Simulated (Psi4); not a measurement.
# WH2O4 (tungstic acid): M06-L/def2-SVP (core potential)

What is the vertical ionisation energy of WH2O4 (tungstic acid) at M06-L/def2-SVP (core potential)? 

Program for the calculation: Psi4 1.11.

## Step 1: The structure to begin with

WH2O4 has 7 atoms, charge 0, and is taken as a singlet. SMILES: `[O]=[W](=[O])([OH])[OH]`. Geometry: relaxed at PBE0-D4/def2-TZVP. This is one conformer, not always the lowest.

Bond lengths: O1–W2 1.704 Å, W2–O3 1.704 Å, W2–O4 1.881 Å, W2–O5 1.881 Å, O4–H6 0.960 Å, O5–H7 0.960 Å. Angles: O1–W2–O3 108.9°, O1–W2–O4 109.9°, O1–W2–O5 108.7°, O3–W2–O4 108.7°, O3–W2–O5 109.9°, O4–W2–O5 110.7°, W2–O4–H6 125.0°, W2–O5–H7 125.0°.

## Step 2: Energy and gradient at M06-L/def2-SVP (core potential)

h2o4w.xyz

```xyz
7
H2O4W
O     -1.405490     1.320440     0.101460
W     -0.074460     0.262990     0.223380
O      0.838560     0.682730     1.599940
O     -0.678990    -1.507810     0.417510
O      0.980910     0.441080    -1.323670
H     -1.588940    -1.793310     0.309900
H      1.928400     0.593870    -1.328530
```

run.py

```python
import numpy as np
from ase.calculators.psi4 import Psi4
from ase.io import read

atoms = read('h2o4w.xyz')
calc = Psi4(atoms=atoms, method='m06-l', basis='def2-SVP', memory='2200MB', num_threads=1, charge=0, multiplicity=1, label='psi4-calc')
calc.psi4.set_options({'puream': True, 'e_convergence': 1e-09, 'd_convergence': 1e-08, 'scf_type': 'pk', 'dft_radial_points': 99, 'dft_spherical_points': 590})
atoms.calc = calc

forces = atoms.get_forces()
print(f'energy: {atoms.get_potential_energy():.6f} eV')
print('forces / eV A^-1')
print(np.round(forces, 5))
```

Command:

```bash
$ python run.py
```

psi4-calc.dat:

```text
[...]
    !!!  WARNING: ECP capability is in beta. Please check occupations closely.  !!!
[...]
  Running in c1 symmetry.
[...]
  Nuclear repulsion =  223.985924966119768
[...]
  Multiplicity = 1
[...]
  Nalpha       = 24
  Nbeta        = 24
[...]
    Number of basis functions: 98
[...]
   @RKS iter   1:  -368.06064958042401   -1.20775e-01   1.67111e-02 ADIIS/DIIS
[...]
   @RKS iter  15:  -369.15367550799220    5.68434e-14   1.77869e-09 DIIS
[...]
    Orbital Energies [Eh]
    ---------------------
    Doubly Occupied:
       1A    -19.011727     2A    -19.011675     3A    -18.979405
       4A    -18.979355     5A     -2.994336     6A     -1.675292
       7A     -1.671121     8A     -1.667373     9A     -0.985862
      10A     -0.977981    11A     -0.892753    12A     -0.878759
      13A     -0.513955    14A     -0.513565    15A     -0.395224
      16A     -0.392607    17A     -0.389519    18A     -0.373077
      19A     -0.345792    20A     -0.326264    21A     -0.324058
      22A     -0.305194    23A     -0.302303    24A     -0.277548
[...]
  @RKS Final Energy:  -369.15367550799220
   => Energetics <=
    Nuclear Repulsion Energy =            223.9859249661197680
    One-Electron Energy =                -974.2703322973256945
    Two-Electron Energy =                 423.8574246343777077
    DFT Exchange-Correlation Energy =     -42.7266928111640354
    Empirical Dispersion Energy =           0.0000000000000000
    VV10 Nonlocal Energy =                  0.0000000000000000
    Total Energy =                       -369.1536755079922045
[...]
 Multipole Moments:
 ------------------------------------------------------------------------------------
     Multipole            Electronic (a.u.)      Nuclear  (a.u.)        Total (a.u.)
 ------------------------------------------------------------------------------------
 L = 1.  Multiply by 2.5417464519 to convert [e a0] to [Debye]
 Dipole X            :         -0.8055829            1.0500331            0.2444502
 Dipole Y            :          2.8412689           -3.7053642           -0.8640954
 Dipole Z            :          2.4148303           -3.1485245           -0.7336942
 Magnitude           :                                                    1.1596223
[...]
  -Total Gradient:
     Atom            X                  Y                   Z
    ------   -----------------  -----------------  -----------------
       1        0.010931068608    -0.009110865357     0.000150187890
       2       -0.001725515552     0.006068148867     0.005169092828
       3       -0.007133656583    -0.004292129194    -0.011544171066
       4        0.001166500840     0.008319040010    -0.001828031294
       5       -0.003188221613    -0.001170016606     0.007895982279
       6        0.003860688732     0.002652392827     0.000148888241
       7       -0.004387639434    -0.000780401285     0.001439914994
[...]
```

Standard output:

```text
energy: -10045.183167 eV
forces / eV A^-1
[[-0.5621   0.4685  -0.00772]
 [ 0.08873 -0.31204 -0.26581]
 [ 0.36683  0.22071  0.59363]
 [-0.05998 -0.42778  0.094  ]
 [ 0.16394  0.06016 -0.40603]
 [-0.19852 -0.13639 -0.00766]
 [ 0.22562  0.04013 -0.07404]]
```

It took 30 s on 1 thread of Intel Xeon 6975P-C (Granite Rapids), shared host; peak memory 1.1 GiB.

## Step 3: The doublet cation at the same level

calc.dat

```
memory 2200 mb

molecule molecule1 {
  1 2
  O     -1.405490     1.320440     0.101460
  W     -0.074460     0.262990     0.223380
  O      0.838560     0.682730     1.599940
  O     -0.678990    -1.507810     0.417510
  O      0.980910     0.441080    -1.323670
  H     -1.588940    -1.793310     0.309900
  H      1.928400     0.593870    -1.328530
  units angstrom
  symmetry c1
  no_reorient
  no_com
}

set {
  reference uks
  puream true
  e_convergence 1e-09
  d_convergence 1e-08
  scf_type pk
  dft_radial_points 99
  dft_spherical_points 590
  maxiter 100
}

result, w = gradient("m06-l/def2-SVP", return_wfn=True)
oeprop(w, "DIPOLE", "MAYER_INDICES", "LOWDIN_CHARGES")
print_variables()
```

Command:

```bash
$ psi4 -i calc.dat -o calc.out -n 1
```

calc.out, shortened:

```text
[...]
    !!!  WARNING: ECP capability is in beta. Please check occupations closely.  !!!
[...]
  Running in c1 symmetry.
[...]
  Nuclear repulsion =  223.985924966119768
[...]
  Multiplicity = 2
[...]
  Nalpha       = 24
  Nbeta        = 23
[...]
    Number of basis functions: 98
[...]
   @UKS iter   1:  -367.82042789941920   -7.00782e-02   1.49763e-02 DIIS/ADIIS
[...]
   @UKS iter  20:  -368.75370864076319   -1.59162e-12   2.49560e-09 DIIS
[...]
   @S^2 Observed:                7.788216375E-01
[...]
  @UKS Final Energy:  -368.75370864076319
   => Energetics <=
    Nuclear Repulsion Energy =            223.9859249661197680
    One-Electron Energy =                -961.7848532532668742
    Two-Electron Energy =                 411.3771628290122067
    DFT Exchange-Correlation Energy =     -42.3319431826282937
    Empirical Dispersion Energy =           0.0000000000000000
    VV10 Nonlocal Energy =                  0.0000000000000000
    Total Energy =                       -368.7537086407631932
[...]
  -Total Gradient:
     Atom            X                  Y                   Z
    ------   -----------------  -----------------  -----------------
       1        0.039029648287    -0.037270296153    -0.000552651301
       2       -0.020867102008     0.073710471473     0.062621297346
       3       -0.023700065905    -0.016886067744    -0.045453138511
       4       -0.016862638876    -0.029259108817     0.001152390445
       5        0.024248818604     0.003166705918    -0.023318889485
       6        0.012779034475     0.010524334274     0.000213063838
       7       -0.015004186830    -0.002653390239     0.006469863891
[...]
 Multipole Moments:
 ------------------------------------------------------------------------------------
     Multipole            Electronic (a.u.)      Nuclear  (a.u.)        Total (a.u.)
 ------------------------------------------------------------------------------------
 L = 1.  Multiply by 2.5417464519 to convert [e a0] to [Debye]
 Dipole X            :          5.3076367           -5.3348102           -0.0271735
 Dipole Y            :        -18.7524096           18.8480150            0.0956054
 Dipole Z            :        -15.9257145           16.0071330            0.0814185
 Magnitude           :                                                    0.1284825
[...]
```

It took 55 s on 1 thread of Intel Xeon 6975P-C (Granite Rapids), shared host; peak memory 1.1 GiB.

## Step 4: Summary of results

Level: M06-L/def2-SVP (core potential).

| quantity | value |
| --- | --- |
| singlet WH2O4: total energy | -369.15368 Eh |
| singlet WH2O4: dipole moment | 2.95 D |
| singlet WH2O4: HOMO energy | -7.55 eV |
| singlet WH2O4: LUMO energy | -2.13 eV |
| singlet WH2O4: HOMO–LUMO gap | 5.42 eV |
| singlet WH2O4: largest force on an atom | 0.732 eV/Å |
| doublet cation: total energy | -368.75371 Eh |
| doublet cation: HOMO energy (highest over α and β) | -14.70 eV |
| doublet cation: LUMO energy (lowest over α and β) | -14.15 eV |
| doublet cation: ⟨S²⟩ | 0.779 |
| doublet cation: largest force on an atom | 5.088 eV/Å |
| vertical ionisation energy (to the doublet cation) | 10.884 eV |

The vertical ionisation energy comes to 10.88 eV (251 kcal/mol). The largest force (singlet WH2O4) is 0.73 eV/Å: the shape isn't a stationary point for this species at this level. −ε(HOMO) before ionisation, 7.55 eV, is 3.33 eV below this ionisation energy.
